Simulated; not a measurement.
# LiF: one candidate of a structure search, part 3 of 3

Where does this trial cell of LiF go when cell and atoms are let free, and does the end survive a random kick?

DFT PBE, scalar-relativistic, plane waves, PAW.

## Step 6: Random kick, then relaxation

Atoms are moved at random (σ = 0.1 Å a coordinate) and the cell is strained at random (σ = 1.5 % a component).

input.yaml

```yaml
crystal:
  lattice:
    - [2.8071701158, 0.0195306556, 0.0504615116]
    - [-1.386671014, 2.4981379043, -0.0237366118]
    - [0.1739143812, 0.0059461666, 9.7612910714]
  atoms:
    - { symbol: Li, position: [0.0325590235, 0.9565663551, 0.5085657522] }
    - { symbol: Li, position: [-0.0385868353, -0.0138007119, -0.0113310267] }
    - { symbol: Li, position: [0.0344257087, 0.9631735787, 0.2417972341] }
    - { symbol: Li, position: [-0.0045802138, 1.0472130773, 0.7569436954] }
    - { symbol: F, position: [0.5589075424, 0.3058468542, 0.1303451156] }
    - { symbol: F, position: [0.6873644704, 0.3900377521, 0.6311807515] }
    - { symbol: F, position: [0.398736033, 0.6738900783, 0.3766305658] }
    - { symbol: F, position: [0.3311742712, 0.6770730162, 0.8658679122] }
basis:
  ecutwfc: 420
kpoints:
  mp_grid: { grid: [6, 6, 2] }
hamiltonian:
  xc: pbe
scf:
  occupations: { method: gaussian, width: 0.1 }
  lower_state_search: "off"
output:
  forces: true
  stress: true
  eigenvalues: true
relax:
  adjacent_minimum: "off"
  f_tol: 0.025
  max_steps: 60
  cell: { stress_tol: 0.25 }
```

Started as:

```
$ dft run input.yaml --threads 1 --pin off --max-ram 2560MiB --backend cpu --events-out ev --progress --plain --runs-dir out
```

Standard output:

```text
Warning: RAYON_NUM_THREADS=1 ignored (pool sized by the plan → 1); use --threads N
[... 9 set-up lines as earlier in the session ...]
Crystal: 8 atoms, lattice volume = 68.695 Å³
Basis set: ecut = 420 eV, 1341 PW (Γ), exchange–correlation on 40×40×144 points (8 copies of the dense FFT grid, shifted against one another)
Bands: 28, of which v1, the nominal top of the filled ones, is band 20 counted from 1 (19 counted from 0)
Symmetry: 1 space group operations
Space group: P1 (ITA 1), of the structure as read, at distance tolerance 4.1e-5 Å
k-points: 40 of 72 (time reversal used)
[... 8 set-up lines as earlier in the session ...]
SCF iter   1: F=—  HF=-4063.937229 eV  |F-HF|=—  |Δ(HF+E_count)|=         —  Δρ=1.20e-3  dr2=1.18e-3  ethr=1.77e-3  ⟨swp⟩=5.8  Hψ=5145  notcnv=0  defer=5
preconditioner: auto → none  [insulator: Δε(μ)=7.112 eV  Ē_g=19.435 eV  σ=0.100 eV  W_gap=1.00  n_scr=6 (ndim 8)  ℏωp=25.3 eV  f_vac=0.000  D(μ)=0.00/eV (n_scr^D=0)  ε∞_Penn≈2.7]
SCF iter   2: F=—  HF=-4063.936708 eV  |F-HF|=—  |Δ(HF+E_count)|=   5.22e-4  Δρ=6.00e-4  dr2=3.42e-4  ethr=2.94e-6  ⟨swp⟩=1.8  Hψ=1653  notcnv=0  defer=8
SCF iter   3: F=—  HF=-4063.936757 eV  |F-HF|=—  |Δ(HF+E_count)|=   4.88e-5  Δρ=1.66e-4  dr2=1.79e-5  ethr=8.55e-7  ⟨swp⟩=2.0  Hψ=1429  notcnv=0  defer=8
SCF iter   4: F=—  HF=-4063.936782 eV  |F-HF|=—  |Δ(HF+E_count)|=   2.50e-5  Δρ=7.54e-5  dr2=2.43e-6  ethr=4.48e-8  ⟨swp⟩=2.0  Hψ=1545  notcnv=0  defer=8
SCF iter   5: F=—  HF=-4063.936781 eV  |F-HF|=—  |Δ(HF+E_count)|=   5.86e-7  Δρ=1.76e-5  dr2=1.49e-7  ethr=6.08e-9  ⟨swp⟩=2.0  Hψ=1510  notcnv=0  defer=8
SCF iter   6: F=-4063.936781 eV  HF=-4063.936781 eV  |F-HF|=6.68e-9  |Δ(HF+E_count)|=   1.31e-8  Δρ=4.67e-6  dr2=1.09e-8  ethr=2.50e-10  ⟨swp⟩=8.0  Hψ=4380  notcnv=0
SCF 1 converged in 6 iterations: F = -4063.936781 eV  dr2 = 1.09e-8
relax step   1: F+E_penalty+E_count = -4063.93678094 eV  Δ(F+E_penalty+E_count) = +0.000e0 eV  max|allowed force component| = 1.597e0 eV/Å  Δτ_max = 0.0000 Å  P = +1.388 GPa  Ω = 68.695 Å³  (6 SCF iters, dr2 threshold 1.00e-7 eV, accepted)
Crystal: 8 atoms, lattice volume = 68.491 Å³
[... 2 set-up lines as earlier in the session ...]
iter 1 solved again at ethr=3.85e-5 eV; its pass at ethr=3.10e-3 eV (dr2=1.54e-2 eV) is discarded
SCF iter   1: F=—  HF=-4064.158140 eV  |F-HF|=—  |Δ(HF+E_count)|=         —  Δρ=9.31e-3  dr2=1.54e-2  ethr=3.85e-5  ⟨swp⟩=1.1  Hψ=5984  notcnv=0
preconditioner: auto → none  [insulator: Δε(μ)=8.000 eV  Ē_g=19.586 eV  σ=0.100 eV  W_gap=1.00  n_scr=6 (ndim 8)  ℏωp=25.4 eV  f_vac=0.000  D(μ)=0.00/eV (n_scr^D=0)  ε∞_Penn≈2.7]
SCF iter   2: F=—  HF=-4064.163121 eV  |F-HF|=—  |Δ(HF+E_count)|=   4.98e-3  Δρ=4.50e-3  dr2=3.30e-3  ethr=3.85e-5  ⟨swp⟩=1.0  Hψ=1120  notcnv=0
SCF iter   3: F=—  HF=-4064.165345 eV  |F-HF|=—  |Δ(HF+E_count)|=   2.22e-3  Δρ=4.40e-4  dr2=7.37e-5  ethr=8.25e-6  ⟨swp⟩=1.4  Hψ=1376  notcnv=0
SCF iter   4: F=—  HF=-4064.165305 eV  |F-HF|=—  |Δ(HF+E_count)|=   3.92e-5  Δρ=1.19e-4  dr2=7.71e-6  ethr=1.84e-7  ⟨swp⟩=2.0  Hψ=1760  notcnv=0
SCF iter   5: F=—  HF=-4064.165303 eV  |F-HF|=—  |Δ(HF+E_count)|=   2.00e-6  Δρ=2.69e-5  dr2=9.18e-7  ethr=1.93e-8  ⟨swp⟩=2.0  Hψ=1533  notcnv=0
SCF iter   6: F=-4064.165303 eV  HF=-4064.165303 eV  |F-HF|=8.29e-8  |Δ(HF+E_count)|=   2.86e-7  Δρ=7.80e-6  dr2=9.60e-8  ethr=2.00e-9  ⟨swp⟩=4.5  Hψ=4100  notcnv=0
SCF 2 converged in 6 iterations: F = -4064.165303 eV  dr2 = 9.60e-8
relax step   2: F+E_penalty+E_count = -4064.16530293 eV  Δ(F+E_penalty+E_count) = -2.285e-1 eV  max|allowed force component| = 8.812e-1 eV/Å  Δτ_max = 0.0629 Å  P = +0.829 GPa  Ω = 68.491 Å³  energy of the carried Pulay correction = +8.380e-4 eV  (6 SCF iters, dr2 threshold 8.00e-7 eV, accepted)
Crystal: 8 atoms, lattice volume = 68.259 Å³
Basis set: ecut = 420 eV, 1329 PW (Γ), exchange–correlation on 40×40×144 points (8 copies of the dense FFT grid, shifted against one another)
iter 1 solved again at ethr=2.21e-4 eV; its pass at ethr=3.10e-3 eV (dr2=8.86e-2 eV) is discarded
SCF iter   1: F=—  HF=-4064.288336 eV  |F-HF|=—  |Δ(HF+E_count)|=         —  Δρ=2.05e-2  dr2=8.87e-2  ethr=2.21e-4  ⟨swp⟩=1.3  Hψ=6160  notcnv=0
preconditioner: auto → none  [insulator: Δε(μ)=8.577 eV  Ē_g=19.670 eV  σ=0.100 eV  W_gap=1.00  n_scr=6 (ndim 8)  ℏωp=25.4 eV  f_vac=0.000  D(μ)=0.00/eV (n_scr^D=0)  ε∞_Penn≈2.7]
SCF iter   2: F=—  HF=-4064.318212 eV  |F-HF|=—  |Δ(HF+E_count)|=   2.99e-2  Δρ=9.86e-3  dr2=1.96e-2  ethr=2.21e-4  ⟨swp⟩=1.9  Hψ=1268  notcnv=0
SCF iter   3: F=—  HF=-4064.330916 eV  |F-HF|=—  |Δ(HF+E_count)|=   1.27e-2  Δρ=8.60e-4  dr2=2.72e-4  ethr=4.89e-5  ⟨swp⟩=2.1  Hψ=1377  notcnv=0
SCF iter   4: F=—  HF=-4064.330865 eV  |F-HF|=—  |Δ(HF+E_count)|=   5.07e-5  Δρ=2.87e-4  dr2=3.93e-5  ethr=6.80e-7  ⟨swp⟩=2.0  Hψ=1701  notcnv=0
SCF iter   5: F=—  HF=-4064.330855 eV  |F-HF|=—  |Δ(HF+E_count)|=   1.04e-5  Δρ=5.42e-5  dr2=2.89e-6  ethr=9.81e-8  ⟨swp⟩=2.0  Hψ=1525  notcnv=0
SCF iter   6: F=-4064.330854 eV  HF=-4064.330854 eV  |F-HF|=2.44e-7  |Δ(HF+E_count)|=   6.60e-7  Δρ=1.79e-5  dr2=2.93e-7  ethr=2.00e-9  ⟨swp⟩=6.1  Hψ=4504  notcnv=0
SCF 3 converged in 6 iterations: F = -4064.330854 eV  dr2 = 2.93e-7
relax step   3: F+E_penalty+E_count = -4064.33085369 eV  Δ(F+E_penalty+E_count) = -1.656e-1 eV  max|allowed force component| = 6.584e-2 eV/Å  Δτ_max = 0.2000 Å  P = -0.455 GPa  Ω = 68.259 Å³  energy of the carried Pulay correction = +1.792e-3 eV  (6 SCF iters, dr2 threshold 8.00e-7 eV, accepted)
Crystal: 8 atoms, lattice volume = 67.889 Å³
iter 1 solved again at ethr=4.43e-5 eV; its pass at ethr=3.10e-3 eV (dr2=1.77e-2 eV) is discarded
SCF iter   1: F=—  HF=-4064.330319 eV  |F-HF|=—  |Δ(HF+E_count)|=         —  Δρ=8.23e-3  dr2=1.78e-2  ethr=4.43e-5  ⟨swp⟩=1.1  Hψ=5073  notcnv=0
preconditioner: auto → none  [insulator: Δε(μ)=8.669 eV  Ē_g=19.745 eV  σ=0.100 eV  W_gap=1.00  n_scr=6 (ndim 8)  ℏωp=25.5 eV  f_vac=0.000  D(μ)=0.00/eV (n_scr^D=0)  ε∞_Penn≈2.7]
SCF iter   2: F=—  HF=-4064.336656 eV  |F-HF|=—  |Δ(HF+E_count)|=   6.34e-3  Δρ=3.98e-3  dr2=4.04e-3  ethr=4.43e-5  ⟨swp⟩=1.0  Hψ=1120  notcnv=0
SCF iter   3: F=—  HF=-4064.339073 eV  |F-HF|=—  |Δ(HF+E_count)|=   2.42e-3  Δρ=1.34e-4  dr2=4.67e-6  ethr=1.01e-5  ⟨swp⟩=1.0  Hψ=1120  notcnv=0
SCF iter   4: F=—  HF=-4064.338985 eV  |F-HF|=—  |Δ(HF+E_count)|=   8.78e-5  Δρ=4.79e-5  dr2=8.71e-7  ethr=1.17e-8  ⟨swp⟩=2.0  Hψ=1920  notcnv=0
iter 5 did not close the SCF: its close was put off for the readings that it lacked (scf_convergence_deferred on its scf_iter line)
SCF iter   5: F=-4064.338985 eV  HF=-4064.338985 eV  |F-HF|=6.63e-8  |Δ(HF+E_count)|=   6.58e-8  Δρ=1.54e-5  dr2=9.23e-8  ethr=2.18e-9  ⟨swp⟩=2.0  Hψ=1663  notcnv=0
SCF iter   6: F=-4064.338985 eV  HF=-4064.338985 eV  |F-HF|=7.10e-10  |Δ(HF+E_count)|=   2.16e-8  Δρ=2.23e-6  dr2=1.47e-9  ethr=2.31e-10  ⟨swp⟩=2.7  Hψ=3528  notcnv=0
SCF 4 converged in 6 iterations: F = -4064.338985 eV  dr2 = 1.47e-9
relax step   4: F+E_penalty+E_count = -4064.33898490 eV  Δ(F+E_penalty+E_count) = -8.131e-3 eV  max|allowed force component| = 6.246e-3 eV/Å  Δτ_max = 0.0658 Å  P = -0.159 GPa  Ω = 67.889 Å³  energy of the carried Pulay correction = +3.318e-3 eV  (6 SCF iters, dr2 threshold 8.00e-7 eV, accepted)
[... 1 set-up line as earlier in the session ...]
iter 1 solved again at ethr=1.49e-8 eV; its pass at ethr=3.10e-3 eV (dr2=5.95e-6 eV) is discarded
SCF iter   1: F=—  HF=-4064.338110 eV  |F-HF|=—  |Δ(HF+E_count)|=         —  Δρ=2.44e-4  dr2=4.79e-6  ethr=1.49e-8  ⟨swp⟩=2.4  Hψ=7355  notcnv=0
preconditioner: auto → none  [insulator: Δε(μ)=8.676 eV  Ē_g=19.751 eV  σ=0.100 eV  W_gap=1.00  n_scr=6 (ndim 8)  ℏωp=25.5 eV  f_vac=0.000  D(μ)=0.00/eV (n_scr^D=0)  ε∞_Penn≈2.7]
SCF iter   2: F=—  HF=-4064.338052 eV  |F-HF|=—  |Δ(HF+E_count)|=   5.86e-5  Δρ=1.18e-4  dr2=1.06e-6  ethr=1.20e-8  ⟨swp⟩=2.9  Hψ=1998  notcnv=0
SCF iter   3: F=—  HF=-4064.338065 eV  |F-HF|=—  |Δ(HF+E_count)|=   1.32e-5  Δρ=1.50e-5  dr2=4.86e-8  ethr=2.64e-9  ⟨swp⟩=2.0  Hψ=1760  notcnv=0
iter 4 did not close the SCF: its close was put off for the readings that it lacked (scf_convergence_deferred on its scf_iter line)
SCF iter   4: F=-4064.338065 eV  HF=-4064.338065 eV  |F-HF|=2.92e-9  |Δ(HF+E_count)|=   8.52e-8  Δρ=2.21e-6  dr2=6.21e-10  ethr=1.21e-10  ⟨swp⟩=2.1  Hψ=1595  notcnv=0
iter 5 did not close the SCF: its close was put off for the readings that it lacked (scf_convergence_deferred on its scf_iter line)
SCF iter   5: F=-4064.338065 eV  HF=-4064.338065 eV  |F-HF|=1.91e-11  |Δ(HF+E_count)|=   3.19e-9  Δρ=2.84e-7  dr2=2.77e-11  ethr=1.55e-12  ⟨swp⟩=2.0  Hψ=1920  notcnv=0
SCF iter   6: F=-4064.338065 eV  HF=-4064.338065 eV  |F-HF|=1.36e-12  |Δ(HF+E_count)|=  1.82e-12  Δρ=7.94e-8  dr2=2.30e-12  ethr=1.00e-12  ⟨swp⟩=1.8  Hψ=2563  notcnv=0
SCF 5 converged in 6 iterations: F = -4064.338065 eV  dr2 = 2.30e-12
relax step   5: F+E_penalty+E_count = -4064.33806487 eV  Δ(F+E_penalty+E_count) = +9.200e-4 eV  max|allowed force component| = 6.247e-3 eV/Å  Δτ_max = 0.0000 Å  P = -0.211 GPa  Ω = 67.889 Å³  stress off target by 3.88e-1 GPa  SCF on the basis re-selected at this cell (its energy is not comparable with the rows above)  (6 SCF iters)
basis re-selected at this cell: Δ(F+E_penalty+E_count) = +9.200e-4 eV, ΔP = -0.052 GPa vs the last step (what re-selecting the basis moved, of the pressure what is left beyond the Pulay correction that the steps carried, after the strain that the cell walked since its last selection, with what the two solves' SCF thresholds leave and, on support functions, any second-order correction that the steps lacked; it is no measure of the basis error at this ecutwfc). This SCF's stress stands 3.88e-1 GPa from its target on what of the cell is left free (relax.cell.stress_tol is 2.50e-1 GPa) and its largest allowed force component is 6.25e-3 eV/Å (relax.f_tol is 2.50e-2 eV/Å): not within both, so this SCF does not close the relaxation
Crystal: 8 atoms, lattice volume = 67.696 Å³
iter 1 solved again at ethr=1.49e-6 eV; its pass at ethr=3.10e-3 eV (dr2=5.96e-4 eV) is discarded
SCF iter   1: F=—  HF=-4064.339222 eV  |F-HF|=—  |Δ(HF+E_count)|=         —  Δρ=1.60e-3  dr2=6.15e-4  ethr=1.49e-6  ⟨swp⟩=2.9  Hψ=5274  notcnv=0
preconditioner: auto → none  [insulator: Δε(μ)=8.701 eV  Ē_g=19.778 eV  σ=0.100 eV  W_gap=1.00  n_scr=6 (ndim 8)  ℏωp=25.5 eV  f_vac=0.000  D(μ)=0.00/eV (n_scr^D=0)  ε∞_Penn≈2.7]
SCF iter   2: F=—  HF=-4064.339463 eV  |F-HF|=—  |Δ(HF+E_count)|=   2.41e-4  Δρ=7.70e-4  dr2=1.40e-4  ethr=1.49e-6  ⟨swp⟩=1.0  Hψ=1120  notcnv=0
SCF iter   3: F=—  HF=-4064.339456 eV  |F-HF|=—  |Δ(HF+E_count)|=   7.05e-6  Δρ=4.26e-5  dr2=5.78e-7  ethr=3.49e-7  ⟨swp⟩=1.0  Hψ=1120  notcnv=0
iter 4 did not close the SCF: its close was put off for the readings that it lacked (scf_convergence_deferred on its scf_iter line)
SCF iter   4: F=-4064.339456 eV  HF=-4064.339456 eV  |F-HF|=9.85e-9  |Δ(HF+E_count)|=   1.91e-7  Δρ=1.06e-5  dr2=2.93e-8  ethr=1.44e-9  ⟨swp⟩=2.0  Hψ=1881  notcnv=0
iter 5 did not close the SCF: its close was put off for the readings that it lacked (scf_convergence_deferred on its scf_iter line)
SCF iter   5: F=-4064.339456 eV  HF=-4064.339456 eV  |F-HF|=1.75e-10  |Δ(HF+E_count)|=   2.30e-9  Δρ=1.81e-6  dr2=8.72e-10  ethr=7.32e-11  ⟨swp⟩=2.2  Hψ=1571  notcnv=0
SCF iter   6: F=-4064.339456 eV  HF=-4064.339456 eV  |F-HF|=8.00e-11  |Δ(HF+E_count)|=  1.51e-10  Δρ=5.65e-7  dr2=1.23e-10  ethr=2.18e-12  ⟨swp⟩=1.5  Hψ=3178  notcnv=0
SCF 6 converged in 6 iterations: F = -4064.339456 eV  dr2 = 1.23e-10
relax step   6: F+E_penalty+E_count = -4064.33945552 eV  Δ(F+E_penalty+E_count) = -1.391e-3 eV  max|allowed force component| = 1.563e-3 eV/Å  Δτ_max = 0.0112 Å  P = -0.012 GPa  Ω = 67.696 Å³  energy of the carried Pulay correction = +7.805e-4 eV  (6 SCF iters, dr2 threshold 3.76e-7 eV, accepted)
iter 1 solved again at ethr=3.57e-9 eV; its pass at ethr=3.10e-3 eV (dr2=1.43e-6 eV) is discarded
SCF iter   1: F=—  HF=-4064.338989 eV  |F-HF|=—  |Δ(HF+E_count)|=         —  Δρ=4.90e-5  dr2=2.29e-7  ethr=3.57e-9  ⟨swp⟩=3.1  Hψ=7669  notcnv=0
preconditioner: auto → none  [insulator: Δε(μ)=8.703 eV  Ē_g=19.779 eV  σ=0.100 eV  W_gap=1.00  n_scr=6 (ndim 8)  ℏωp=25.5 eV  f_vac=0.000  D(μ)=0.00/eV (n_scr^D=0)  ε∞_Penn≈2.7]
SCF iter   2: F=—  HF=-4064.338891 eV  |F-HF|=—  |Δ(HF+E_count)|=   9.72e-5  Δρ=2.26e-5  dr2=5.08e-8  ethr=5.72e-10  ⟨swp⟩=2.0  Hψ=1920  notcnv=0
SCF iter   3: F=—  HF=-4064.338892 eV  |F-HF|=—  |Δ(HF+E_count)|=   1.45e-7  Δρ=7.18e-6  dr2=3.79e-9  ethr=1.27e-10  ⟨swp⟩=2.4  Hψ=1703  notcnv=0
iter 4 did not close the SCF: its close was put off for the readings that it lacked (scf_convergence_deferred on its scf_iter line)
SCF iter   4: F=-4064.338892 eV  HF=-4064.338892 eV  |F-HF|=6.82e-12  |Δ(HF+E_count)|=   1.92e-8  Δρ=5.92e-7  dr2=9.95e-11  ethr=9.48e-12  ⟨swp⟩=2.0  Hψ=1760  notcnv=0
iter 5 did not close the SCF: its close was put off for the readings that it lacked (scf_convergence_deferred on its scf_iter line)
SCF iter   5: F=-4064.338892 eV  HF=-4064.338892 eV  |F-HF|=4.09e-12  |Δ(HF+E_count)|=  4.41e-11  Δρ=1.02e-7  dr2=2.23e-12  ethr=1.00e-12  ⟨swp⟩=1.1  Hψ=1136  notcnv=0
SCF iter   6: F=-4064.338892 eV  HF=-4064.338892 eV  |F-HF|=0.00e0  |Δ(HF+E_count)|=  5.91e-12  Δρ=2.24e-8  dr2=1.98e-13  ethr=1.00e-12  ⟨swp⟩=1.1  Hψ=2452  notcnv=0
SCF 7 converged in 6 iterations: F = -4064.338892 eV  dr2 = 1.98e-13
relax step   7: F+E_penalty+E_count = -4064.33889153 eV  Δ(F+E_penalty+E_count) = +5.640e-4 eV  max|allowed force component| = 1.563e-3 eV/Å  Δτ_max = 0.0000 Å  P = -0.028 GPa  Ω = 67.696 Å³  stress off target by 6.22e-2 GPa  SCF on the basis re-selected at this cell (its energy is not comparable with the rows above)  (6 SCF iters)
basis re-selected at this cell: Δ(F+E_penalty+E_count) = +5.640e-4 eV, ΔP = -0.017 GPa vs the last step (what re-selecting the basis moved, of the pressure what is left beyond the Pulay correction that the steps carried, after the strain that the cell walked since its last selection, with what the two solves' SCF thresholds leave and, on support functions, any second-order correction that the steps lacked; it is no measure of the basis error at this ecutwfc). This SCF's stress stands 6.22e-2 GPa from its target on what of the cell is left free (relax.cell.stress_tol is 2.50e-1 GPa) and its largest allowed force component is 1.56e-3 eV/Å (relax.f_tol is 2.50e-2 eV/Å): within both
SCF converged after 6 iterations
Free energy (F): -4064.338892 eV
Harris-Foulkes:  -4064.338892 eV  (|F-HF|=0.00e0)
Internal energy: -4064.338892 eV  (E = F + TS)
E sigma→0 (E₀):  -4064.338892 eV
Fermi energy:    5.171556 eV
--- Per-component energies (eV) ---
  E_band       = -481.552854
  E_kinetic    = 920.709085
  E_local      = -2607.796771  (includes V_loc(G=0)·N_el)
  E_nonlocal   = 161.257502
  E_hartree    = 915.401719
  E_xc         = -366.881242
  E_vxc        = -470.566064  (∫ρ·V_xc dr)
  E_paw        = -886.942011  (= ΣΔE_a)
  E_vpaw       = -315.968620  (= ΣTr[D̂ρ^β])
  E_aug_tail   = 0.008573  (compensation charges beyond the density's cutoff)
  E_ewald      = -2200.095747
  E_smearing   = -0.000000  (= −TS)
  E_closure    = 0.000000  (closes the sum)
  Σ components = -4064.338892   (vs F -4064.338892, Δ=0.00e0)
--- Forces (eV/Å), atoms counted from 1 ---
  atom   1  Li    -0.00057190     0.00017090    -0.00004046
  atom   2  Li     0.00156256     0.00075177    -0.00003992
  atom   3  Li    -0.00093791     0.00007704     0.00044120
  atom   4  Li     0.00085874    -0.00141370    -0.00028790
  atom   5  F      0.00008347     0.00011422    -0.00019706
  atom   6  F      0.00005614    -0.00024765    -0.00002638
  atom   7  F     -0.00120325     0.00063483    -0.00045397
  atom   8  F      0.00015215    -0.00008739     0.00060448
  max |Σ_I F_I| component: 7.28e-9 eV/Å
--- Stress (GPa, compression-positive) ---
       -0.009936      -0.005923      -0.043677
       -0.005923      -0.058884       0.000022
       -0.043676       0.000022      -0.016375
  P = ⅓ Tr σ = -0.0284 GPa (-0.284 kbar)
--- Band table (eV; the first three rows and the last of 40) ---
  k-point 0: bands = ["-40.3965", "-40.3578", "-40.3578", "-40.3189", "-19.1474", "-18.9909", "-18.9908", "-18.8267", "-1.7135", "-0.6987", "-0.6987", "0.5365", "0.6604", "0.6620", "0.7390", "0.7394", "0.7420", "0.7425", "0.8186", "0.8199", "9.5229", "10.8296", "10.8297", "11.3581", "16.6134", "17.6020", "17.6022", "20.4339"]
  k-point 1: bands = ["-40.3854", "-40.3849", "-40.3306", "-40.3301", "-19.1024", "-19.1020", "-18.8759", "-18.8754", "-1.4320", "-1.4316", "0.1413", "0.1418", "0.6829", "0.6839", "0.6852", "0.6855", "0.7955", "0.7958", "0.7967", "0.7977", "9.9713", "9.9720", "11.3006", "11.3009", "16.7149", "16.7159", "19.8729", "19.8735"]
  k-point 2: bands = ["-40.3859", "-40.3488", "-40.3487", "-40.3114", "-19.0509", "-18.8986", "-18.8985", "-18.7396", "-1.5804", "-0.7423", "-0.7423", "-0.0809", "0.2002", "0.2003", "0.2256", "0.4415", "0.5072", "0.6092", "0.6094", "0.7804", "10.1579", "11.6228", "11.6229", "12.4436", "16.4082", "17.2251", "17.2252", "18.9516"]
  k-point 39: bands = ["-40.3447", "-40.3442", "-40.2986", "-40.2981", "-18.6796", "-18.6785", "-18.5299", "-18.5293", "-1.7593", "-1.7589", "-1.7491", "-1.7477", "-0.5522", "-0.5484", "0.0177", "0.0182", "0.1538", "0.1565", "0.4502", "0.4508", "12.0897", "12.0937", "14.6091", "14.6103", "16.2712", "16.2741", "16.8127", "16.8185"]
--- Relaxed structure (5 steps of the walk, 5 accepted, 2 SCFs on fresh bases) ---
  F+E_penalty+E_count = -4064.33889153 eV   max|allowed force component| = 1.563e-3 eV/Å   (the final SCF, on the basis selected at the relaxed cell)
  cell:  # Å, volume = 67.6960 Å³
    - [2.829912883580836, 0.00014903994513900144, 0.0026472838391963446]
    - [-1.4148303681836139, 2.4519014368735546, -0.0013157960309845493]
    - [0.00915493267159706, -2.1304284987951408e-5, 9.756055444760118]
  atoms:
    - { symbol: Li, position: [0.0006690973413076265, 0.9998660577902488, 0.5000033724659074] }
    - { symbol: Li, position: [-0.0013333206559067805, -0.0005134703098396794, -3.835872466433708e-6] }
    - { symbol: Li, position: [0.0006874473138494602, 0.9995972020927504, 0.24999742955954876] }
    - { symbol: Li, position: [-0.00012743618892617362, 1.0011093766470394, 0.7500002500355859] }
    - { symbol: F, position: [0.6664129274282594, 0.33292200700972147, 0.12500071810224414] }
    - { symbol: F, position: [0.6668758095354517, 0.3336669971906661, 0.6250027770608421] }
    - { symbol: F, position: [0.3340038983463329, 0.6663878898728324, 0.3750073383059205] }
    - { symbol: F, position: [0.3328115769796309, 0.6669639397065804, 0.874991950442418] }
```

Wall time 12 s (1 thread of AMD EPYC 9R45 (Zen 5), shared host); peak memory 0.4 GiB.

Relaxation path:

```csv
step,energy from step 1 (eV/cell),largest force component (eV/Å),pressure (GPa),volume (Å³)
1,0.0000,1.5969,1.39,68.70
2,-0.2285,0.8812,0.83,68.49
3,-0.3941,0.0658,-0.46,68.26
4,-0.4022,0.0062,-0.16,67.89
5,-0.4013,0.0062,-0.21,67.89
6,-0.4027,0.0016,-0.01,67.70
7,-0.4021,0.0016,-0.03,67.70
```

Step 1 is the start. Steps 5, 7 each repeat the geometry before them on a plane-wave basis chosen anew, so the energy can jump there without any move.

|  | before | after | change |
| --- | --- | --- | --- |
| a (Å) | 2.808 | 2.830 | +0.8 % |
| b (Å) | 2.857 | 2.831 | -0.9 % |
| c (Å) | 9.763 | 9.756 | -0.1 % |
| α (°) | 90.94 | 90.05 | -1.0 % |
| β (°) | 87.95 | 89.89 | +2.2 % |
| γ (°) | 118.64 | 119.98 | +1.1 % |
| volume (Å³/atom) | 8.59 | 8.46 | -1.5 % |
| shortest distance (Å) | 1.688 | 2.035 | +20.6 % |
| space group (0.01 Å) | P1 | P1 | same |

Change from the reference: 0.0 meV/atom, +0.1 % in volume. At a tolerance of 0.1 Å, which suits this loose relaxation, its space group is P6_3/mmc.

## Step 7: What came out

What follows sums up all 3 parts. Changes of volume or cell count from the first structure of part 1.

| quantity | value |
| --- | --- |
| symmetry at the end (tolerance 0.02 Å) | space group P6_3/mmc (No. 194) |
| conventional cell | a = 2.830 Å, b = 2.830 Å, c = 4.877 Å, α = 90.00°, β = 90.00°, γ = 120.00° |
| volume | 8.46 Å³/atom |
| energy over the elements (uncorrected; H, N, O, F and Cl as molecules) | -2.90 eV/atom |
| gap on the mesh | 8.71 eV |

**Reading.** The symmetry goes from space group Pnma (No. 62) to space group P6_3/mmc (No. 194), and the volume per atom grows by 17.4 % from the first guess. A negative formation energy is needed for stability but isn't enough; other structures and compounds were not set against it here. The kicked cell came back to the same energy, so the end is stable against the distortions that fit this cell and this draw; modes that don't fit the cell aren't tested.
